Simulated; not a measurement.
**Pd on graphene monolayer: molecular dynamics**

Aim: see how the atoms of the slab or sheet move when hot. The start is relaxed first. Runs: 230 steps of 1 fs at constant energy, with velocities drawn for 1400 K; 300 steps of 1 fs under a Langevin thermostat at 1400 K. The slab cell is 3×3, 1 layer thick, and the adsorbate is set down on it by hand.

Program: an electronic-structure code. Level of theory: DFT PBE+D3(BJ), plane waves, PAW, scalar-relativistic, no spin polarisation. These are calculated values, not measurements.

**1. The starting structure**

The cell holds 19 atoms (C18Pd): a = 7.398 Å, b = 7.398 Å, c = 12.000 Å, α = 90.00°, β = 90.00°, γ = 120.00°.

Structure file:

```
CELL_PARAMETERS angstrom
7.39800 0.00000 0.00000
-3.69900 6.40686 0.00000
0.00000 0.00000 12.00000
ATOMIC_POSITIONS crystal
C 0.00000 0.00000 0.08333
C 0.22222 0.11111 0.08333
C 0.00000 0.33333 0.08333
C 0.22222 0.44444 0.08333
C 0.00000 0.66667 0.08333
C 0.22222 0.77778 0.08333
C 0.33333 0.00000 0.08333
C 0.55556 0.11111 0.08333
C 0.33333 0.33333 0.08333
C 0.55556 0.44444 0.08333
C 0.33333 0.66667 0.08333
C 0.55556 0.77778 0.08333
C 0.66667 0.00000 0.08333
C 0.88889 0.11111 0.08333
C 0.66667 0.33333 0.08333
C 0.88889 0.44444 0.08333
C 0.66667 0.66667 0.08333
C 0.88889 0.77778 0.08333
Pd 0.03734 0.18121 0.24750
```

**2. Relaxing the start**

input.yaml reads:

```yaml
accuracy: low
crystal:
  lattice:
    - [7.398, 0.0, 0.0]
    - [-3.699, 6.406856, 0.0]
    - [0.0, 0.0, 12.0]
  atoms:
    - { symbol: C, position: [0.0, 0.0, 0.0833333] }
    - { symbol: C, position: [0.2222222, 0.1111111, 0.0833333] }
    - { symbol: C, position: [0.0, 0.3333333, 0.0833333] }
    - { symbol: C, position: [0.2222222, 0.4444444, 0.0833333] }
    - { symbol: C, position: [0.0, 0.6666667, 0.0833333] }
    - { symbol: C, position: [0.2222222, 0.7777778, 0.0833333] }
    - { symbol: C, position: [0.3333333, 0.0, 0.0833333] }
    - { symbol: C, position: [0.5555556, 0.1111111, 0.0833333] }
    - { symbol: C, position: [0.3333333, 0.3333333, 0.0833333] }
    - { symbol: C, position: [0.5555556, 0.4444444, 0.0833333] }
    - { symbol: C, position: [0.3333333, 0.6666667, 0.0833333] }
    - { symbol: C, position: [0.5555556, 0.7777778, 0.0833333] }
    - { symbol: C, position: [0.6666667, 0.0, 0.0833333] }
    - { symbol: C, position: [0.8888889, 0.1111111, 0.0833333] }
    - { symbol: C, position: [0.6666667, 0.3333333, 0.0833333] }
    - { symbol: C, position: [0.8888889, 0.4444444, 0.0833333] }
    - { symbol: C, position: [0.6666667, 0.6666667, 0.0833333] }
    - { symbol: C, position: [0.8888889, 0.7777778, 0.0833333] }
    - { symbol: Pd, position: [0.0373411, 0.181209, 0.2475] }
basis:
  ecutwfc: 420.0
kpoints:
  mp_grid: { grid: [2, 2, 1] }
hamiltonian:
  xc: pbe
  dispersion: d3bj
scf:
  occupations: { method: fermi_dirac, width: 0.02 }
  lower_state_search: "off"
relax:
  f_tol: 0.08
  max_steps: 25
  adjacent_minimum: "off"
```

On the command line:

```bash
$ dft run input.yaml --threads 1 --pin off --max-ram 3072MiB --backend cpu --events-out ev --progress --plain --runs-dir out
```

The log of the run, cut to the lines that bear on the results:

```text
Warning: RAYON_NUM_THREADS=1 ignored (pool sized by the plan → 1); use --threads N
[...]
Pseudopotentials: kind: paw
Pseudopotential: C, paw, valence charge 4, recommended cutoff 420 eV (normal), C.paw
Pseudopotential: Pd, paw, valence charge 18, recommended cutoff 420 eV (normal), Pd.paw
Functional definition: PBE
[...]
Crystal: 19 atoms, lattice volume = 568.775 Å³
Basis set: ecut = 420 eV, 11177 PW (Γ), exchange–correlation on 100×100×162 points (8 copies of the dense FFT grid, shifted against one another)
Bands: 64, of which v1, the nominal top of the filled ones, is band 45 counted from 1 (44 counted from 0)
Symmetry: 1 space group operations
Space group: P1 (ITA 1), of the structure as read, at distance tolerance 8.3e-5 Å
[...]
relax step   1: F+E_penalty+E_count = -11488.48156302 eV  Δ(F+E_penalty+E_count) = +0.000e0 eV  max|allowed force component| = 9.930e-1 eV/Å  Δτ_max = 0.0000 Å  (7 SCF iters, dr2 threshold 1.00e-4 eV, accepted)
[...]
relax step   4: F+E_penalty+E_count = -11488.64075850 eV  Δ(F+E_penalty+E_count) = -2.902e-2 eV  max|allowed force component| = 1.492e-1 eV/Å  Δτ_max = 0.2000 Å  (7 SCF iters, dr2 threshold 6.73e-6 eV, accepted)
[...]
relax step   5: F+E_penalty+E_count = -11488.66721154 eV  Δ(F+E_penalty+E_count) = -2.645e-2 eV  max|allowed force component| = 2.712e-1 eV/Å  Δτ_max = 0.2000 Å  (12 SCF iters, accepted)
[...]
SCF iter   2: F=—  HF=-11488.712053 eV  |F-HF|=—  |Δ(HF+E_count)|=   1.58e-2  Δρ=3.36e-3  dr2=7.91e-2  ethr=1.35e-4  ⟨swp⟩=3.2  Hψ=549  notcnv=0  defer=48
```

**3. The output, continued: start relaxed**

Output, continued:

```text
SCF iter   3: F=—  HF=-11488.689905 eV  |F-HF|=—  |Δ(HF+E_count)|=   2.21e-2  Δρ=6.61e-4  dr2=3.76e-3  ethr=8.79e-5  ⟨swp⟩=3.0  Hψ=420  notcnv=0  defer=48
SCF iter   4: F=—  HF=-11488.689684 eV  |F-HF|=—  |Δ(HF+E_count)|=   2.22e-4  Δρ=3.94e-4  dr2=1.57e-3  ethr=4.17e-6  ⟨swp⟩=2.0  Hψ=329  notcnv=0  defer=48
SCF iter   5: F=—  HF=-11488.689683 eV  |F-HF|=—  |Δ(HF+E_count)|=   5.90e-7  Δρ=2.11e-4  dr2=3.95e-4  ethr=1.75e-6  ⟨swp⟩=2.0  Hψ=257  notcnv=0  defer=48
SCF iter   6: F=—  HF=-11488.689724 eV  |F-HF|=—  |Δ(HF+E_count)|=   4.13e-5  Δρ=1.23e-4  dr2=1.67e-4  ethr=4.39e-7  ⟨swp⟩=2.0  Hψ=412  notcnv=0  defer=48
SCF iter   7: F=-11488.689702 eV  HF=-11488.689719 eV  |F-HF|=1.75e-5  |Δ(HF+E_count)|=   4.97e-6  Δρ=5.86e-5  dr2=3.90e-5  ethr=5.08e-8  ⟨swp⟩=3.0  Hψ=883  notcnv=0
SCF 6 converged in 7 iterations: F = -11488.689702 eV  dr2 = 3.90e-5
relax step   6: F+E_penalty+E_count = -11488.68970180 eV  Δ(F+E_penalty+E_count) = -2.249e-2 eV  max|allowed force component| = 1.976e-1 eV/Å  Δτ_max = 0.1950 Å  (7 SCF iters, dr2 threshold 4.57e-5 eV, accepted)
SCF iter   1: F=—  HF=-11488.729130 eV  |F-HF|=—  |Δ(HF+E_count)|=         —  Δρ=5.91e-3  dr2=1.26e-1  ethr=1.51e-3  ⟨swp⟩=4.0  Hψ=653  notcnv=0  defer=48
preconditioner: auto → Resta (q_TF=auto, 2.007 Å⁻¹)  ε∞=2.2  [insulator: Δε(μ)=0.212 eV  Ē_g=12.789 eV  σ=0.020 eV  W_gap=0.99  n_scr=84 (ndim 8)  ℏωp=14.1 eV  f_vac=0.646  D(μ)=0.25/eV (n_scr^D=0)  ε∞_Penn≈2.2  vacuum switching on, ρ_ref=1.2e-2 e/Å³]
SCF iter   2: F=—  HF=-11488.693921 eV  |F-HF|=—  |Δ(HF+E_count)|=   3.52e-2  Δρ=2.64e-3  dr2=2.09e-2  ethr=1.40e-4  ⟨swp⟩=2.5  Hψ=493  notcnv=0  defer=48
SCF iter   3: F=—  HF=-11488.692386 eV  |F-HF|=—  |Δ(HF+E_count)|=   1.54e-3  Δρ=1.56e-3  dr2=1.58e-2  ethr=2.32e-5  ⟨swp⟩=2.2  Hψ=362  notcnv=0  defer=48
SCF iter   4: F=—  HF=-11488.690468 eV  |F-HF|=—  |Δ(HF+E_count)|=   1.92e-3  Δρ=6.54e-4  dr2=2.79e-3  ethr=1.76e-5  ⟨swp⟩=2.0  Hψ=307  notcnv=0  defer=48
SCF iter   5: F=—  HF=-11488.690139 eV  |F-HF|=—  |Δ(HF+E_count)|=   3.29e-4  Δρ=2.01e-4  dr2=1.16e-4  ethr=3.10e-6  ⟨swp⟩=2.0  Hψ=296  notcnv=0  defer=48
SCF iter   6: F=-11488.690164 eV  HF=-11488.690164 eV  |F-HF|=7.26e-7  |Δ(HF+E_count)|=   2.53e-5  Δρ=6.70e-5  dr2=1.87e-5  ethr=2.30e-8  ⟨swp⟩=3.2  Hψ=962  notcnv=0
SCF 7 converged in 6 iterations: F = -11488.690164 eV  dr2 = 1.87e-5
relax step   7: F+E_penalty+E_count = -11488.69016375 eV  Δ(F+E_penalty+E_count) = -4.619e-4 eV  max|allowed force component| = 7.036e-1 eV/Å  Δτ_max = 0.2000 Å  (6 SCF iters, dr2 threshold 2.07e-5 eV, accepted)
SCF iter   1: F=—  HF=-11488.717639 eV  |F-HF|=—  |Δ(HF+E_count)|=         —  Δρ=2.15e-3  dr2=1.73e-2  ethr=1.00e-4  ⟨swp⟩=4.2  Hψ=579  notcnv=0  defer=48
preconditioner: auto → LDOS  [insulator: Δε(μ)=0.051 eV  Ē_g=12.780 eV  σ=0.020 eV  W_gap=0.57  n_scr=84 (ndim 8)  ℏωp=14.1 eV  f_vac=0.644  D(μ)=8.49/eV (n_scr^D=36)  ε∞_Penn≈2.2  β→1.0]
SCF iter   2: F=—  HF=-11488.713228 eV  |F-HF|=—  |Δ(HF+E_count)|=   4.41e-3  Δρ=1.01e-3  dr2=5.91e-3  ethr=1.92e-5  ⟨swp⟩=2.8  Hψ=505  notcnv=0  defer=48
SCF iter   3: F=—  HF=-11488.711814 eV  |F-HF|=—  |Δ(HF+E_count)|=   1.41e-3  Δρ=3.22e-4  dr2=5.93e-4  ethr=6.57e-6  ⟨swp⟩=2.0  Hψ=412  notcnv=0  defer=48
SCF iter   4: F=—  HF=-11488.711781 eV  |F-HF|=—  |Δ(HF+E_count)|=   3.35e-5  Δρ=1.05e-4  dr2=6.82e-5  ethr=1.11e-7  ⟨swp⟩=3.0  Hψ=1008  notcnv=0
SCF iter   5: F=-11488.711808 eV  HF=-11488.711811 eV  |F-HF|=3.29e-6  |Δ(HF+E_count)|=   2.99e-5  Δρ=4.17e-5  dr2=1.40e-5  ethr=7.58e-8  ⟨swp⟩=4.0  Hψ=709  notcnv=0
SCF 8 converged in 5 iterations: F = -11488.711808 eV  dr2 = 1.40e-5
relax step   8: F+E_penalty+E_count = -11488.71180757 eV  Δ(F+E_penalty+E_count) = -2.164e-2 eV  max|allowed force component| = 1.032e-1 eV/Å  Δτ_max = 0.0499 Å  (5 SCF iters, dr2 threshold 1.00e-4 eV, accepted)
SCF iter   1: F=—  HF=-11488.716188 eV  |F-HF|=—  |Δ(HF+E_count)|=         —  Δρ=1.50e-3  dr2=8.07e-3  ethr=1.21e-4  ⟨swp⟩=3.2  Hψ=532  notcnv=0  defer=48
preconditioner: auto → LDOS  [insulator: Δε(μ)=0.068 eV  Ē_g=12.785 eV  σ=0.020 eV  W_gap=0.69  n_scr=84 (ndim 8)  ℏωp=14.1 eV  f_vac=0.645  D(μ)=6.58/eV (n_scr^D=34)  ε∞_Penn≈2.2  β→1.0]
SCF iter   2: F=—  HF=-11488.714970 eV  |F-HF|=—  |Δ(HF+E_count)|=   1.22e-3  Δρ=7.36e-4  dr2=3.88e-3  ethr=8.97e-6  ⟨swp⟩=2.2  Hψ=503  notcnv=0  defer=48
SCF iter   3: F=—  HF=-11488.713931 eV  |F-HF|=—  |Δ(HF+E_count)|=   1.04e-3  Δρ=1.77e-4  dr2=1.67e-4  ethr=4.31e-6  ⟨swp⟩=2.2  Hψ=413  notcnv=0  defer=48
SCF iter   4: F=—  HF=-11488.713914 eV  |F-HF|=—  |Δ(HF+E_count)|=   1.70e-5  Δρ=4.70e-5  dr2=9.52e-6  ethr=1.85e-7  ⟨swp⟩=2.0  Hψ=411  notcnv=0  defer=48
SCF iter   5: F=—  HF=-11488.713823 eV  |F-HF|=—  |Δ(HF+E_count)|=   9.07e-5  Δρ=2.20e-5  dr2=3.95e-6  ethr=1.06e-8  ⟨swp⟩=2.5  Hψ=392  notcnv=0  defer=48
SCF iter   6: F=—  HF=-11488.713824 eV  |F-HF|=—  |Δ(HF+E_count)|=   7.90e-7  Δρ=8.82e-6  dr2=8.20e-7  ethr=4.39e-9  ⟨swp⟩=2.0  Hψ=235  notcnv=0  defer=48
SCF iter   7: F=—  HF=-11488.713824 eV  |F-HF|=—  |Δ(HF+E_count)|=   2.80e-7  Δρ=4.39e-6  dr2=2.36e-7  ethr=9.11e-10  ⟨swp⟩=2.0  Hψ=226  notcnv=0  defer=48
SCF iter   8: F=-11488.713824 eV  HF=-11488.713824 eV  |F-HF|=8.80e-10  |Δ(HF+E_count)|=   1.03e-8  Δρ=1.79e-6  dr2=3.20e-8  ethr=1.11e-10  ⟨swp⟩=5.0  Hψ=777  notcnv=0
SCF 9 converged in 8 iterations: F = -11488.713824 eV  dr2 = 3.20e-8
relax step   9: F+E_penalty+E_count = -11488.71382440 eV  Δ(F+E_penalty+E_count) = -2.017e-3 eV  max|allowed force component| = 8.950e-2 eV/Å  Δτ_max = 0.0370 Å  (8 SCF iters, accepted)
SCF iter   1: F=—  HF=-11488.716080 eV  |F-HF|=—  |Δ(HF+E_count)|=         —  Δρ=1.16e-3  dr2=5.28e-3  ethr=6.73e-5  ⟨swp⟩=4.0  Hψ=541  notcnv=0  defer=48
preconditioner: auto → LDOS  [insulator: Δε(μ)=0.086 eV  Ē_g=12.780 eV  σ=0.020 eV  W_gap=0.79  n_scr=84 (ndim 8)  ℏωp=14.1 eV  f_vac=0.644  D(μ)=4.71/eV (n_scr^D=22)  ε∞_Penn≈2.2  β→1.0]
SCF iter   2: F=—  HF=-11488.715326 eV  |F-HF|=—  |Δ(HF+E_count)|=   7.54e-4  Δρ=4.91e-4  dr2=2.09e-3  ethr=5.87e-6  ⟨swp⟩=2.5  Hψ=502  notcnv=0  defer=48
SCF iter   3: F=—  HF=-11488.714856 eV  |F-HF|=—  |Δ(HF+E_count)|=   4.70e-4  Δρ=1.48e-4  dr2=1.97e-4  ethr=2.32e-6  ⟨swp⟩=2.0  Hψ=412  notcnv=0  defer=48
SCF iter   4: F=—  HF=-11488.714835 eV  |F-HF|=—  |Δ(HF+E_count)|=   2.03e-5  Δρ=5.48e-5  dr2=3.83e-5  ethr=2.19e-7  ⟨swp⟩=2.0  Hψ=400  notcnv=0  defer=48
SCF iter   5: F=—  HF=-11488.714759 eV  |F-HF|=—  |Δ(HF+E_count)|=   7.60e-5  Δρ=3.52e-5  dr2=1.35e-5  ethr=4.26e-8  ⟨swp⟩=2.0  Hψ=256  notcnv=0  defer=48
SCF iter   6: F=—  HF=-11488.714761 eV  |F-HF|=—  |Δ(HF+E_count)|=   1.83e-6  Δρ=1.35e-5  dr2=9.58e-7  ethr=1.50e-8  ⟨swp⟩=2.0  Hψ=249  notcnv=0  defer=48
SCF iter   7: F=—  HF=-11488.714762 eV  |F-HF|=—  |Δ(HF+E_count)|=   5.43e-7  Δρ=4.42e-6  dr2=1.58e-7  ethr=1.06e-9  ⟨swp⟩=2.0  Hψ=384  notcnv=0  defer=48
SCF iter   8: F=-11488.714762 eV  HF=-11488.714762 eV  |F-HF|=4.14e-9  |Δ(HF+E_count)|=   6.91e-8  Δρ=1.10e-6  dr2=8.73e-9  ethr=1.11e-10  ⟨swp⟩=5.0  Hψ=776  notcnv=0
SCF 10 converged in 8 iterations: F = -11488.714762 eV  dr2 = 8.73e-9
relax step  10: F+E_penalty+E_count = -11488.71476162 eV  Δ(F+E_penalty+E_count) = -9.372e-4 eV  max|allowed force component| = 6.247e-2 eV/Å  Δτ_max = 0.0367 Å  (8 SCF iters, accepted)
SCF converged after 8 iterations
Free energy (F): -11488.714762 eV
Harris-Foulkes:  -11488.714762 eV  (|F-HF|=4.14e-9)
Internal energy: -11488.707197 eV  (E = F + TS)
E sigma→0 (E₀):  -11488.710979 eV
Entropy (-TS):   -0.007565 eV (-0.398 meV/atom)
Fermi energy:    -0.066910 eV
--- Per-component energies (eV) ---
  E_band       = -1157.535678
  E_kinetic    = 2157.635285
  E_local      = -23137.343445  (includes V_loc(G=0)·N_el)
  E_nonlocal   = 712.745757
  E_hartree    = 10422.960360
  E_xc         = -1031.255576
  E_vxc        = -1279.165101  (∫ρ·V_xc dr)
  E_paw        = -5542.100677  (= ΣΔE_a)
  E_vpaw       = -457.326172  (= ΣTr[D̂ρ^β])
  E_aug_tail   = 0.000341  (compensation charges beyond the density's cutoff)
  E_ewald      = 4930.535703
  E_disp       = -1.884945  (pairwise vdW)
  E_smearing   = -0.007565  (= −TS)
  E_closure    = -0.000000  (closes the sum)
  Σ components = -11488.714762   (vs F -11488.714762, Δ=0.00e0)
--- Forces (eV/Å), atoms counted from 1 ---
  atom   1  C      0.02083446     0.01091282    -0.00348954
  atom   2  C     -0.01354696    -0.01635275     0.00341962
  atom   3  C      0.01178645     0.01292624    -0.00737690
  atom   4  C     -0.05735173     0.00759896    -0.00806526
  atom   5  C      0.00613506    -0.00562205     0.00692055
  atom   6  C      0.00685341    -0.00885819     0.00974493
  atom   7  C      0.03262091     0.01836449     0.00528137
  atom   8  C     -0.02240199    -0.03116393     0.00398319
  atom   9  C      0.03660522    -0.01040459     0.00042066
  atom  10  C      0.00200898    -0.01317395     0.00167373
  atom  11  C      0.00760208     0.01945508    -0.00044260
  atom  12  C     -0.06247467     0.00816297    -0.00040904
  atom  13  C     -0.01397261     0.01903975     0.00501568
  atom  14  C      0.00385190     0.00275324     0.00822784
  atom  15  C      0.00085086     0.03065866     0.00880904
  atom  16  C     -0.01361004     0.00283822     0.00926877
  atom  17  C      0.06128089    -0.02042112    -0.00425143
  atom  18  C     -0.00277427    -0.02712582    -0.00762973
  atom  19  Pd    -0.00430091     0.00040320    -0.03093910
  max |Σ_I F_I| component: 1.62e-4 eV/Å
--- Relaxed structure (10 steps of the walk, 10 accepted, 0 SCFs on fresh bases) ---
  F+E_penalty+E_count = -11488.71476162 eV   max|allowed force component| = 6.247e-2 eV/Å
  atoms:
    - { symbol: C, position: [0.005521583499052085, 0.00592477157798039, 0.09282042764703033] }
    - { symbol: C, position: [0.22952779760680642, 0.11824148091860809, 0.08403436950633458] }
    - { symbol: C, position: [0.005157787856558543, 0.3422304717459976, 0.0844034838601955] }
    - { symbol: C, position: [0.2280089029131305, 0.45118466747387137, 0.07990234244950592] }
    - { symbol: C, position: [0.0044662690192366905, 0.6735043472933169, 0.0810408892060517] }
    - { symbol: C, position: [0.22735608197469842, 0.7841555067120839, 0.08073832554594963] }
    - { symbol: C, position: [0.3377831914932887, 0.006828239377521649, 0.08085206158086772] }
    - { symbol: C, position: [0.560788990086423, 0.11749431920124144, 0.08084222706519881] }
    - { symbol: C, position: [0.33823472147775474, 0.34069482043734806, 0.07963827752487167] }
    - { symbol: C, position: [0.5608473300945713, 0.45078317360566555, 0.07892176309695798] }
    - { symbol: C, position: [0.33774884540956834, 0.673547570985597, 0.0789446572649169] }
    - { symbol: C, position: [0.5604443721654777, 0.7836627133096171, 0.07961272512663652] }
    - { symbol: C, position: [0.6691288979651197, 0.006098609078844577, 0.08398212440295379] }
    - { symbol: C, position: [0.8930069919255055, 0.11843253056609741, 0.09276922658833066] }
    - { symbol: C, position: [0.671178401554768, 0.34010741819799956, 0.08072486040919677] }
    - { symbol: C, position: [0.8941228645897401, 0.4508489367914318, 0.08102167278063367] }
    - { symbol: C, position: [0.6706185555292168, 0.6731933208729244, 0.07985930845361902] }
    - { symbol: C, position: [0.893437459079685, 0.7821711918677784, 0.08441379893843162] }
    - { symbol: Pd, position: [-0.05003784424060245, 0.06210480998607428, 0.2629768585523171] }
```

It took 34 s on 1 thread of Intel Xeon 6975P-C (Granite Rapids), shared host; peak memory 0.71 GiB.

The steps of the relaxation:

```csv
step,energy from step 1 (eV/cell),largest force component (eV/Å)
1,0.0000,0.9930
2,-0.0867,0.4367
3,-0.1302,0.1893
4,-0.1592,0.1492
5,-0.1856,0.2712
6,-0.2081,0.1976
7,-0.2086,0.7036
8,-0.2302,0.1032
9,-0.2323,0.0895
10,-0.2332,0.0625
```

Step 1 is the start.

Largest move: Pd19, 0.81 Å.

**4. Run 1**

230 steps of 1 fs at constant energy, with velocities drawn for 1400 K, from the relaxed start.

input.yaml reads:

```yaml
accuracy: low
crystal:
  lattice:
    - [7.398, 0.0, 0.0]
    - [-3.699, 6.406856, 0.0]
    - [0.0, 0.0, 12.0]
  atoms:
    - { symbol: C, position: [0.00552158, 0.00592477, 0.09282043] }
    - { symbol: C, position: [0.2295278, 0.11824148, 0.08403437] }
    - { symbol: C, position: [0.00515779, 0.34223047, 0.08440348] }
    - { symbol: C, position: [0.2280089, 0.45118467, 0.07990234] }
    - { symbol: C, position: [0.00446627, 0.67350435, 0.08104089] }
    - { symbol: C, position: [0.22735608, 0.78415551, 0.08073833] }
    - { symbol: C, position: [0.33778319, 0.00682824, 0.08085206] }
    - { symbol: C, position: [0.56078899, 0.11749432, 0.08084223] }
    - { symbol: C, position: [0.33823472, 0.34069482, 0.07963828] }
    - { symbol: C, position: [0.56084733, 0.45078317, 0.07892176] }
    - { symbol: C, position: [0.33774885, 0.67354757, 0.07894466] }
    - { symbol: C, position: [0.56044437, 0.78366271, 0.07961273] }
    - { symbol: C, position: [0.6691289, 0.00609861, 0.08398212] }
    - { symbol: C, position: [0.89300699, 0.11843253, 0.09276923] }
    - { symbol: C, position: [0.6711784, 0.34010742, 0.08072486] }
    - { symbol: C, position: [0.89412286, 0.45084894, 0.08102167] }
    - { symbol: C, position: [0.67061856, 0.67319332, 0.07985931] }
    - { symbol: C, position: [0.89343746, 0.78217119, 0.0844138] }
    - { symbol: Pd, position: [-0.05003784, 0.06210481, 0.26297686] }
basis:
  ecutwfc: 420.0
kpoints:
  mp_grid: { grid: [2, 2, 1] }
hamiltonian:
  xc: pbe
  dispersion: d3bj
scf:
  occupations: { method: fermi_dirac, width: 0.02 }
  lower_state_search: "off"
md:
  timestep: 1
  n_steps: 230
  ensemble: nve
  temperature: 1400.0
  initial_velocities: maxwell_boltzmann
  seed: 278750
```

On the command line:

```bash
$ dft run input.yaml --threads 1 --pin off --max-ram 3072MiB --backend cpu --events-out ev --progress --plain --runs-dir out
```

The log of the run, cut to the lines that bear on the results:

```text
Warning: md: disabling space-group detection — thermal motion breaks the input geometry's symmetry, so no spatial operation reduces the k-mesh or symmetrises the density; time reversal is kept, so that k and −k are solved as one point where they differ and the mesh holds both, and exact [...]
Warning: RAYON_NUM_THREADS=1 ignored (pool sized by the plan → 1); use --threads N
[...]
[... 3 set-up lines as earlier in the session ...]
[...]
md step    10: t =    10.00 fs  T =   882.0 K  F+E_penalty+E_count = -11487.49978344 eV  E_kin = 2.052047 eV  conserved = -11485.44773648 eV  (12 SCF iters, 3 dispersion substeps)
[...]
md step    15: t =    15.00 fs  T =   575.0 K  F+E_penalty+E_count = -11486.77233877 eV  E_kin = 1.337820 eV  conserved = -11485.43451886 eV  (9 SCF iters, 3 dispersion substeps)
[...]
md step    19: t =    19.00 fs  T =   461.2 K  F+E_penalty+E_count = -11486.50288199 eV  E_kin = 1.073126 eV  conserved = -11485.42975618 eV  (4 SCF iters, 3 dispersion substeps)
md step    20: t =    20.00 fs  T =   582.9 K  F+E_penalty+E_count = -11486.79073370 eV  E_kin = 1.356212 eV  conserved = -11485.43452143 eV  (7 SCF iters, 3 dispersion substeps)
```

**5. More of the same log: dynamics from the start**

Output, continued, cut to the lines that bear on the results:

```text
md step    21: t =    21.00 fs  T =   724.5 K  F+E_penalty+E_count = -11487.12587910 eV  E_kin = 1.685646 eV  conserved = -11485.44023341 eV  (5 SCF iters, 3 dispersion substeps)
[...]
md step    34: t =    34.00 fs  T =   889.8 K  F+E_penalty+E_count = -11487.51955181 eV  E_kin = 2.070164 eV  conserved = -11485.44938743 eV  (7 SCF iters, 3 dispersion substeps)
[...]
  atom   4  C     -4.46565924     1.18368981    -1.14489028
  atom   5  C     -2.69333393     5.46341283     0.33529408
  atom   6  C      3.51925649    -2.32022897     0.22611750
  atom   7  C      2.00394067     3.59313713     0.53515497
  atom   8  C     -2.57175531    -0.76658536     0.59994725
[...]
--- MD trajectory: 230 steps, t = 0.0 → 230.0 fs ---
  final state: T = 370.4 K   F+E_penalty+E_count = -11486.29118768 eV   E_kin = 0.861892 eV
  conserved energy: peak-to-peak 3.679e-2 eV (1.936e-3 eV/atom) over 230.0 fs
```

Wall time 12 min (1 thread of Intel Xeon 6975P-C (Granite Rapids), shared host); peak memory 0.84 GiB.

[end of part 1 of 3]
